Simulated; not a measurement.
# Al(110): molecular dynamics

Aim: see how the atoms of the slab or sheet move when hot. The start is relaxed first. Runs: 90 steps of 2 fs under a Nosé-Hoover thermostat at 500 K; 120 steps of 2 fs under a Langevin thermostat at 1000 K. The slab cell is 2×2, 5 layers thick.

All numbers below are computed with an electronic-structure code (DFT PBE, plane waves, PAW, scalar-relativistic, no spin polarisation).

**1. The structure to begin with**

The cell holds 20 atoms (Al20): a = 8.100 Å, b = 5.728 Å, c = 18.728 Å, α = 90.00°, β = 90.00°, γ = 90.00°.

Coordinates:

```
Al
1.0
     8.10000    0.00000    0.00000
     0.00000    5.72757    0.00000
     0.00000    0.00000   18.72756
Al
20
Cartesian
  0.0000 0.0000 1.0000
  4.0500 0.0000 1.0000
  0.0000 2.8638 1.0000
  4.0500 2.8638 1.0000
  2.0250 1.4319 2.4319
  6.0750 1.4319 2.4319
  2.0250 4.2957 2.4319
  6.0750 4.2957 2.4319
  0.0000 0.0000 3.8638
  4.0500 0.0000 3.8638
  0.0000 2.8638 3.8638
  4.0500 2.8638 3.8638
  2.0250 1.4319 5.2957
  6.0750 1.4319 5.2957
  2.0250 4.2957 5.2957
  6.0750 4.2957 5.2957
  0.0000 0.0000 6.7276
  4.0500 0.0000 6.7276
  0.0000 2.8638 6.7276
  4.0500 2.8638 6.7276
```

**2. Preparing the start**

input.yaml reads:

```yaml
crystal:
  lattice:
    - [8.1, 0.0, 0.0]
    - [0.0, 5.727565, 0.0]
    - [0.0, 0.0, 18.727565]
  atoms:
    - { symbol: Al, position: [0.0, 0.0, 0.0533972] }
    - { symbol: Al, position: [0.5, 0.0, 0.0533972] }
    - { symbol: Al, position: [0.0, 0.5, 0.0533972] }
    - { symbol: Al, position: [0.5, 0.5, 0.0533972] }
    - { symbol: Al, position: [0.25, 0.25, 0.1298562] }
    - { symbol: Al, position: [0.75, 0.25, 0.1298562] }
    - { symbol: Al, position: [0.25, 0.75, 0.1298562] }
    - { symbol: Al, position: [0.75, 0.75, 0.1298562] }
    - { symbol: Al, position: [0.0, 0.0, 0.2063153] }
    - { symbol: Al, position: [0.5, 0.0, 0.2063153] }
    - { symbol: Al, position: [0.0, 0.5, 0.2063153] }
    - { symbol: Al, position: [0.5, 0.5, 0.2063153] }
    - { symbol: Al, position: [0.25, 0.25, 0.2827743] }
    - { symbol: Al, position: [0.75, 0.25, 0.2827743] }
    - { symbol: Al, position: [0.25, 0.75, 0.2827743] }
    - { symbol: Al, position: [0.75, 0.75, 0.2827743] }
    - { symbol: Al, position: [0.0, 0.0, 0.3592333] }
    - { symbol: Al, position: [0.5, 0.0, 0.3592333] }
    - { symbol: Al, position: [0.0, 0.5, 0.3592333] }
    - { symbol: Al, position: [0.5, 0.5, 0.3592333] }
basis:
  ecutwfc: 420.0
kpoints:
  mp_grid: { grid: [2, 3, 1] }
hamiltonian:
  xc: pbe
scf:
  occupations: { method: fermi_dirac, width: 0.05 }
  lower_state_search: "off"
relax:
  f_tol: 0.08
  max_steps: 25
  adjacent_minimum: "off"
  constraints: [{ sites: [0, 1, 2, 3, 4, 5, 6, 7] }]
output:
  write_density: true
  write_potential: true
  elf: true
  volumetric_format: npy
```

Run with:

```
> dft run input.yaml --threads 1 --pin off --max-ram 3072MiB --backend cpu --events-out ev --progress --plain --runs-dir out
```

Log, shortened:

```text
Warning: the atoms were moved onto the symmetric positions of the space group found under crystal.symmetry.tolerance 1.0e-5 (fractional; no operation is sought that the atoms, as they stand in a round, miss by more than twice it, and no atom is moved by as much as it), and the run uses [...]
Warning: crystal.symmetry: narrowed to the stabiliser of the relax constraints — unitary ops 32 → 16; lowered at sites 0, 1, 2, 3, 4, 5, 6, 7, 12, 13, 14, 15, 16, 17, 18, 19 (the operations that carried what is held of a site onto what its image site leaves free; the constrained walk [...]
Warning: RAYON_NUM_THREADS=1 ignored (pool sized by the plan → 1); use --threads N
[...]
Pseudopotentials: kind: paw
Pseudopotential: Al, paw, valence charge 3, recommended cutoff 420 eV (normal), Al.paw
Functional definition: PBE
[...]
Crystal: 20 atoms, lattice volume = 868.833 Å³
Basis set: ecut = 420 eV, 17063 PW (Γ), exchange–correlation on 120×80×256 points (8 copies of the dense FFT grid, shifted against one another)
Bands: 50, of which v1, the nominal top of the filled ones, is band 30 counted from 1 (29 counted from 0)
Symmetry: 16 space group operations
k-points: 4 of 6
[...]
SCF iter   1: F=—  HF=-10744.573446 eV  |F-HF|=—  |Δ(HF+E_count)|=         —  Δρ=2.07e-3  dr2=4.92e-1  ethr=1.77e-3  ⟨swp⟩=9.0  Hψ=1171  notcnv=0  defer=6
[...]
relax step   1: F+E_penalty+E_count = -10744.51838685 eV  Δ(F+E_penalty+E_count) = +0.000e0 eV  max|allowed force component| = 5.182e-1 eV/Å  Δτ_max = 0.0000 Å  (6 SCF iters, dr2 threshold 1.00e-4 eV, accepted)
[...]
relax step   2: F+E_penalty+E_count = -10744.79593367 eV  Δ(F+E_penalty+E_count) = -2.775e-1 eV  max|allowed force component| = 1.436e-1 eV/Å  Δτ_max = 0.1979 Å  (6 SCF iters, dr2 threshold 1.68e-5 eV, accepted)
[...]
relax step   3: F+E_penalty+E_count = -10744.81328461 eV  Δ(F+E_penalty+E_count) = -1.735e-2 eV  max|allowed force component| = 6.098e-2 eV/Å  Δτ_max = 0.0375 Å  (7 SCF iters, accepted)
NSCF: frozen V_eff on 4 k-points
[...]
```

**3. The output, continued: start relaxed**

The log, continued:

```text
WARN: The output density's exchange-correlation potential varies sharply where the density is thin. Do not read a vacuum level from v_tot or v_xc, or from such a field of the output density. On a cell that repeats whose density bears no net charge and no dipole along the vacuum's axis use v_es (v_loc + v_h of the components); under efield.dipole_correction with no amplitude use v_es + v_field, which holds any external_charges[].barrier, or the levels of the report's work_function block, which leave it out; under a non-zero efield.amplitude the vacuum is tilted and has no level; on a cell that repeats and bears such a dipole with no correction it is tilted too, and efield.dipole_correction with no amplitude gives each side of its ramp a level where efield: is served; in a cell that repeats whose density bears a net charge (total_charge, or a fill off its count) it is curved and has none; of a slab under crystal.periodic whose density bears no net charge use v_es, which has a level on each side, short of where the two are joined; of another it falls or rises all the way out and has none; of a slab beside external_charges read slab_vacuum_level instead, which it has where they leave it neutral. The grid or the basis barely resolves most such structure, and the values can differ between equally converged runs; as a rule a tighter scf.convergence.dr2_threshold does not remove it. Where the density itself ripples (under the LDA too) a higher basis.ecutwfc lessens it. The files hold the spikes' plane waves up to the density's cutoff. Files: v_tot_of_output_density and the like, and their columns of v_z.tsv (output.write_potential); v_xc_of_output_density and the like, and their columns of v_comp_z.tsv (output.write_potential_components). Measured: with its Gaussian average of σ = 0.25 Å subtracted twice, the exchange-correlation potential is over 0.1 eV at 7740 of the grid points where the equally averaged density (valence and model cores) is under 1e-3 e/Å³, and 1.20 eV at the most among them, at an averaged density of 5.4e-7 e/Å³. The input density's (outcome.potential() and, of a run that writes arrays, v_tot and v_xc) is over 0.1 eV, so measured, at 3368 points of its own thin density, 0.729 eV at the most. See output.write_potential in the manual, Limitations
SCF converged after 7 iterations
Free energy (F): -10744.813285 eV
Harris-Foulkes:  -10744.813285 eV  (|F-HF|=1.34e-8)
Internal energy: -10744.734683 eV  (E = F + TS)
E sigma→0 (E₀):  -10744.773984 eV
Entropy (-TS):   -0.078601 eV (-3.930 meV/atom)
Fermi energy:    0.430683 eV
--- Per-component energies (eV) ---
  E_band       = -208.356673
  E_kinetic    = 433.763631
  E_local      = -8383.766891  (includes V_loc(G=0)·N_el)
  E_nonlocal   = 211.285532
  E_hartree    = 4082.205500
  E_xc         = -781.156044
  E_vxc        = -560.711612  (∫ρ·V_xc dr)
  E_paw        = -9346.719363  (= ΣΔE_a)
  E_vpaw       = -73.340578  (= ΣTr[D̂ρ^β])
  E_aug_tail   = -0.000042  (compensation charges beyond the density's cutoff)
  E_ewald      = 3039.652994
  E_smearing   = -0.078601  (= −TS)
  E_closure    = 0.000000  (closes the sum)
  Σ components = -10744.813285   (vs F -10744.813285, Δ=0.00e0)
--- Forces (eV/Å), atoms counted from 1 ---
  atom   1  Al     0.00000000     0.00000000     0.24391991
  atom   2  Al    -0.00000000     0.00000000     0.24391991
  atom   3  Al     0.00000000     0.00000000     0.24391991
  atom   4  Al    -0.00000000     0.00000000     0.24391991
  atom   5  Al    -0.00000000    -0.00000000    -0.23781047
  atom   6  Al    -0.00000000    -0.00000000    -0.23781047
  atom   7  Al     0.00000000    -0.00000000    -0.23781047
  atom   8  Al     0.00000000    -0.00000000    -0.23781047
  atom   9  Al     0.00000000    -0.00000000    -0.05351480
  atom  10  Al     0.00000000    -0.00000000    -0.05351480
  atom  11  Al     0.00000000    -0.00000000    -0.05351480
  atom  12  Al    -0.00000000    -0.00000000    -0.05351480
  atom  13  Al     0.00000000     0.00000000     0.06097552
  atom  14  Al     0.00000000     0.00000000     0.06097552
  atom  15  Al     0.00000000     0.00000000     0.06097552
  atom  16  Al     0.00000000     0.00000000     0.06097552
  atom  17  Al    -0.00000000    -0.00000000    -0.01356223
  atom  18  Al     0.00000000    -0.00000000    -0.01356223
  atom  19  Al    -0.00000000    -0.00000000    -0.01356223
  atom  20  Al    -0.00000000    -0.00000000    -0.01356223
  max |Σ_I F_I| component: 3.17e-5 eV/Å
--- Band table (eV) ---
  k-point 0: bands = ["-10.0216", "-8.1991", "-7.8885", "-7.7111", "-6.3463", "-5.6692", "-5.6156", "-5.5353", "-5.5287", "-4.0612", "-3.8251", "-3.5718", "-3.5618", "-3.5333", "-3.4940", "-3.1791", "-2.7797", "-2.6577", "-2.0766", "-2.0023", "-1.9062", "-1.7975", "-1.5037", "-1.3238", "-0.8132", "-0.6531", "-0.4809", "-0.2006", "0.0020", "0.0108", "0.8305", "1.0725", "1.2792", "1.3739", "1.3796", "1.5724", "1.6257", "2.1542", "2.1898", "2.2831", "2.4523", "2.5269", "2.8975", "3.4014", "3.6620", "3.6916", "3.7113", "3.9259", "3.9447", "3.9560"]
  k-point 1: bands = ["-9.5232", "-8.0391", "-7.7049", "-7.3981", "-7.2207", "-6.2361", "-5.9367", "-5.8603", "-5.7611", "-5.1278", "-5.0401", "-4.4127", "-3.6871", "-3.6012", "-3.3332", "-2.3148", "-2.2553", "-2.1835", "-1.8892", "-1.4491", "-1.0217", "-0.9917", "-0.8605", "-0.2395", "-0.1496", "-0.0755", "-0.0201", "0.0735", "0.2568", "0.3903", "0.3972", "1.2964", "1.4397", "1.4620", "1.6281", "1.7605", "1.8180", "1.9490", "2.0309", "2.1310", "2.4254", "2.9102", "2.9686", "3.0946", "3.1142", "3.2800", "3.7513", "3.9754", "4.1977", "4.2664"]
  k-point 2: bands = ["-9.4629", "-9.4629", "-7.6564", "-7.6564", "-5.2778", "-5.2778", "-5.1271", "-5.1271", "-4.9957", "-4.9957", "-4.7634", "-4.7634", "-3.5300", "-3.5300", "-3.3140", "-3.3140", "-3.0525", "-3.0525", "-2.0741", "-2.0741", "-1.1820", "-1.1820", "-0.9224", "-0.9224", "-0.7906", "-0.7906", "-0.4989", "-0.4989", "-0.1981", "-0.1981", "0.6620", "0.6620", "0.9651", "0.9651", "1.3612", "1.3612", "1.7687", "1.7687", "2.5188", "2.5188", "2.7302", "2.7302", "3.2997", "3.2997", "3.4755", "3.4755", "3.5484", "3.5484", "3.6223", "3.6223"]
  k-point 3: bands = ["-8.9665", "-8.9665", "-7.4884", "-7.4884", "-7.1642", "-7.1642", "-5.7012", "-5.7012", "-4.7943", "-4.7943", "-4.2791", "-4.2791", "-3.3555", "-3.3555", "-2.8688", "-2.8688", "-2.8354", "-2.8354", "-1.6894", "-1.6894", "-1.6064", "-1.6064", "-1.4581", "-1.4581", "-0.3789", "-0.3789", "-0.3335", "-0.3335", "0.3500", "0.3500", "1.0834", "1.0834", "1.3521", "1.3521", "2.2300", "2.2300", "2.4988", "2.4988", "2.5748", "2.5748", "2.9585", "2.9585", "3.4908", "3.4908", "3.8030", "3.8030", "3.9904", "3.9904", "4.1181", "4.1181"]
--- Relaxed structure (3 steps of the walk, 3 accepted, 0 SCFs on fresh bases) ---
  F+E_penalty+E_count = -10744.81328461 eV   max|allowed force component| = 6.098e-2 eV/Å
  atoms:
    - { symbol: Al, position: [0.0, 0.0, 0.05339720999999999] }
    - { symbol: Al, position: [0.49999999999999994, 0.0, 0.05339720999999999] }
    - { symbol: Al, position: [0.0, 0.4999999999999999, 0.05339720999999999] }
    - { symbol: Al, position: [0.49999999999999994, 0.4999999999999999, 0.05339720999999999] }
    - { symbol: Al, position: [0.24999999999999997, 0.24999999999999994, 0.12985620999999997] }
    - { symbol: Al, position: [0.7499999999999999, 0.24999999999999994, 0.12985620999999997] }
    - { symbol: Al, position: [0.24999999999999997, 0.7499999999999999, 0.12985620999999997] }
    - { symbol: Al, position: [0.7499999999999999, 0.7499999999999999, 0.12985620999999997] }
    - { symbol: Al, position: [-3.8043060629871323e-34, -8.429692502190336e-19, 0.20167096057026668] }
    - { symbol: Al, position: [0.49999999999999994, -8.429692502190335e-19, 0.20167096057026668] }
    - { symbol: Al, position: [-9.510765157467831e-35, 0.4999999999999999, 0.20167096057026668] }
    - { symbol: Al, position: [0.49999999999999994, 0.4999999999999999, 0.20167096057026668] }
    - { symbol: Al, position: [0.24999999999999997, 0.24999999999999994, 0.2771185162449557] }
    - { symbol: Al, position: [0.7499999999999999, 0.24999999999999994, 0.2771185162449557] }
    - { symbol: Al, position: [0.24999999999999997, 0.7499999999999999, 0.2771185162449557] }
    - { symbol: Al, position: [0.7499999999999999, 0.7499999999999999, 0.2771185162449557] }
    - { symbol: Al, position: [9.510765157467831e-35, -2.282022442885313e-18, 0.346660614700169] }
    - { symbol: Al, position: [0.49999999999999994, -2.282022442885313e-18, 0.34666061470016896] }
    - { symbol: Al, position: [-1.9021530314935662e-34, 0.4999999999999999, 0.346660614700169] }
    - { symbol: Al, position: [0.49999999999999994, 0.4999999999999999, 0.34666061470016896] }
```

Wall time 35 s (1 thread of AMD EPYC 7R13 (Zen 3), shared host); peak memory 0.77 GiB.

Step by step:

| step | energy from step 1 (eV/cell) | largest force component (eV/Å) |
| --- | --- | --- |
| 1 | 0.0000 | 0.5182 |
| 2 | -0.2775 | 0.1436 |
| 3 | -0.2949 | 0.0610 |

Step 1 is the start. 8 atoms are held fixed.

The largest move, 0.24 Å, is shared by several atoms, Al18 among them.

**4. Run 1**

90 steps of 2 fs under a Nosé-Hoover thermostat at 500 K, from the relaxed start.

input.yaml reads:

```yaml
crystal:
  lattice:
    - [8.1, 0.0, 0.0]
    - [0.0, 5.727565, 0.0]
    - [0.0, 0.0, 18.727565]
  atoms:
    - { symbol: Al, position: [0.0, 0.0, 0.05339721] }
    - { symbol: Al, position: [0.5, 0.0, 0.05339721] }
    - { symbol: Al, position: [0.0, 0.5, 0.05339721] }
    - { symbol: Al, position: [0.5, 0.5, 0.05339721] }
    - { symbol: Al, position: [0.25, 0.25, 0.12985621] }
    - { symbol: Al, position: [0.75, 0.25, 0.12985621] }
    - { symbol: Al, position: [0.25, 0.75, 0.12985621] }
    - { symbol: Al, position: [0.75, 0.75, 0.12985621] }
    - { symbol: Al, position: [0.0, 0.0, 0.20167096] }
    - { symbol: Al, position: [0.5, 0.0, 0.20167096] }
    - { symbol: Al, position: [0.0, 0.5, 0.20167096] }
    - { symbol: Al, position: [0.5, 0.5, 0.20167096] }
    - { symbol: Al, position: [0.25, 0.25, 0.27711852] }
    - { symbol: Al, position: [0.75, 0.25, 0.27711852] }
    - { symbol: Al, position: [0.25, 0.75, 0.27711852] }
    - { symbol: Al, position: [0.75, 0.75, 0.27711852] }
    - { symbol: Al, position: [0.0, 0.0, 0.34666061] }
    - { symbol: Al, position: [0.5, 0.0, 0.34666061] }
    - { symbol: Al, position: [0.0, 0.5, 0.34666061] }
    - { symbol: Al, position: [0.5, 0.5, 0.34666061] }
basis:
  ecutwfc: 420.0
kpoints:
  mp_grid: { grid: [2, 3, 1] }
hamiltonian:
  xc: pbe
scf:
  occupations: { method: fermi_dirac, width: 0.05 }
  lower_state_search: "off"
md:
  timestep: 2
  n_steps: 90
  ensemble: nvt_nose_hoover
  temperature: 500.0
  initial_velocities: maxwell_boltzmann
  seed: 600288
  nose_hoover: { tau: 100.0, chain_length: 3 }
  constraints: [{ sites: [0, 1, 2, 3, 4, 5, 6, 7] }]
```

Run with:

```
> dft run input.yaml --threads 1 --pin off --max-ram 3072MiB --backend cpu --events-out ev --progress --plain --runs-dir out
```

Log, shortened:

```text
Warning: md: disabling space-group detection — thermal motion breaks the input geometry's symmetry, so no spatial operation reduces the k-mesh or symmetrises the density; time reversal is kept, so that k and −k are solved as one point where they differ and the mesh holds both, and exact [...]
Warning: RAYON_NUM_THREADS=1 ignored (pool sized by the plan → 1); use --threads N
[...]
[... 3 set-up lines as earlier in the session ...]
[...]
Crystal: 20 atoms, lattice volume = 868.833 Å³
Basis set: ecut = 420 eV, 17063 PW (Γ), exchange–correlation on 120×80×256 points (8 copies of the dense FFT grid, shifted against one another)
Bands: 50, of which v1, the nominal top of the filled ones, is band 30 counted from 1 (29 counted from 0)
Symmetry: 1 space group operations
k-points: 4 of 6 (time reversal used)
[...]
SCF iter   1: F=—  HF=-10744.828702 eV  |F-HF|=—  |Δ(HF+E_count)|=         —  Δρ=1.44e-3  dr2=1.51e-1  ethr=1.77e-3  ⟨swp⟩=8.5  Hψ=1121  notcnv=0  defer=15
[...]
md step     0: t =     0.00 fs  T =   500.0 K  F+E_penalty+E_count = -10744.81328464 eV  E_kin = 0.775560 eV  conserved = -10744.03772464 eV  (8 SCF iters)
[...]
md step     8: t =    16.00 fs  T =   308.7 K  F+E_penalty+E_count = -10744.51495301 eV  E_kin = 0.478877 eV  conserved = -10744.03711077 eV  (3 SCF iters)
[...]
md step    16: t =    32.00 fs  T =    66.6 K  F+E_penalty+E_count = -10744.13404309 eV  E_kin = 0.103343 eV  conserved = -10744.03640342 eV  (3 SCF iters)
[...]
md step    24: t =    48.00 fs  T =   160.1 K  F+E_penalty+E_count = -10744.27011621 eV  E_kin = 0.248270 eV  conserved = -10744.03688546 eV  (2 SCF iters)
[...]
md step    32: t =    64.00 fs  T =   362.3 K  F+E_penalty+E_count = -10744.54099278 eV  E_kin = 0.562023 eV  conserved = -10744.03744807 eV  (3 SCF iters)
md step    33: t =    66.00 fs  T =   373.2 K  F+E_penalty+E_count = -10744.54994885 eV  E_kin = 0.578951 eV  conserved = -10744.03744443 eV  (3 SCF iters)
```

**5. The output, continued: dynamics from the start**

Output, continued, shortened:

```text
md step    34: t =    68.00 fs  T =   379.5 K  F+E_penalty+E_count = -10744.55132771 eV  E_kin = 0.588585 eV  conserved = -10744.03741832 eV  (2 SCF iters)
[...]
md step    48: t =    96.00 fs  T =   295.5 K  F+E_penalty+E_count = -10744.31712338 eV  E_kin = 0.458398 eV  conserved = -10744.03667931 eV  (2 SCF iters)
[...]
md step    62: t =   124.00 fs  T =   375.9 K  F+E_penalty+E_count = -10744.34870960 eV  E_kin = 0.583088 eV  conserved = -10744.03671060 eV  (3 SCF iters)
[...]
md step    76: t =   152.00 fs  T =   353.6 K  F+E_penalty+E_count = -10744.24155649 eV  E_kin = 0.548448 eV  conserved = -10744.03668888 eV  (3 SCF iters)
[...]
md step    89: t =   178.00 fs  T =   228.2 K  F+E_penalty+E_count = -10744.00251812 eV  E_kin = 0.353937 eV  conserved = -10744.03642000 eV  (2 SCF iters)
[...]
md step    90: t =   180.00 fs  T =   225.7 K  F+E_penalty+E_count = -10743.99565380 eV  E_kin = 0.350159 eV  conserved = -10744.03640708 eV  (7 SCF iters)
NSCF: frozen V_eff on 4 k-points
[...]
SCF converged after 7 iterations
Free energy (F): -10743.995654 eV
[...]
E sigma→0 (E₀):  -10743.957042 eV
Entropy (-TS):   -0.077224 eV (-3.861 meV/atom)
Fermi energy:    0.486508 eV
[...]
--- Forces (eV/Å), atoms counted from 1 ---
  atom   1  Al     0.04002205    -0.00023093     0.34945039
  atom   2  Al     0.05040558     0.05231395     0.37982997
  atom   3  Al     0.01706046     0.01231151     0.53119333
  atom   4  Al    -0.01394846    -0.04288837     0.41326762
  atom   5  Al     0.03793907     0.04016980    -0.17729931
  atom   6  Al     0.12307495     0.24681219    -0.08612335
  atom   7  Al     0.36862094     0.28361212    -0.09982651
  atom   8  Al     0.19381017    -0.01976504    -0.09472153
[...]
--- Band table (eV) ---
[...]
--- MD trajectory: 90 steps, t = 0.0 → 180.0 fs ---
  final state: T = 225.7 K   F+E_penalty+E_count = -10743.99565380 eV   E_kin = 0.350159 eV
  conserved energy: peak-to-peak 1.325e-3 eV (6.624e-5 eV/atom) over 180.0 fs
```

Wall time 11 min (1 thread of AMD EPYC 7R13 (Zen 3), shared host); peak memory 0.85 GiB.

**6. What the atoms did**

The trajectory, every 7 steps (energies from step 0); msd is the mean square displacement from the start, of the atoms that may move:

| time (fs) | T (K) | potential energy change (meV/atom) | conserved energy change (meV/atom) | msd Al (Å²) |
| --- | --- | --- | --- | --- |
| 0.0 | 500 | 0.0 | 0.00 | 0.000 |
| 14.0 | 347 | 11.9 | 0.02 | 0.008 |
| 28.0 | 101 | 31.2 | 0.06 | 0.023 |
| 42.0 | 88 | 32.5 | 0.06 | 0.027 |
| 56.0 | 277 | 18.9 | 0.02 | 0.021 |
| 70.0 | 381 | 13.4 | 0.02 | 0.015 |
| 84.0 | 314 | 21.4 | 0.05 | 0.015 |
| 98.0 | 302 | 24.7 | 0.05 | 0.016 |
| 112.0 | 353 | 23.1 | 0.04 | 0.017 |
| 126.0 | 379 | 23.3 | 0.05 | 0.020 |
| 140.0 | 390 | 24.4 | 0.05 | 0.026 |
| 154.0 | 344 | 29.6 | 0.05 | 0.035 |
| 168.0 | 265 | 36.9 | 0.06 | 0.044 |
| 180.0 | 226 | 40.9 | 0.07 | 0.047 |

time (fs), T (K) and a bar:
```
      0.0        500 ##############################
      8.0        446 ##########################
     16.0        309 #################
     24.0        158 ######
     32.0         67 
     40.0         72 
     46.0        133 #####
     54.0        249 #############
     62.0        347 ###################
     70.0        381 ######################
     78.0        351 ####################
     86.0        304 ################
     94.0        291 ################
    102.0        317 #################
    110.0        347 ###################
    118.0        366 #####################
    126.0        379 ######################
    134.0        390 ######################
    140.0        390 ######################
    148.0        371 #####################
    156.0        333 ##################
    164.0        287 ###############
    172.0        246 ############
    180.0        226 ###########
```

(Continued in part 2 of 2.)
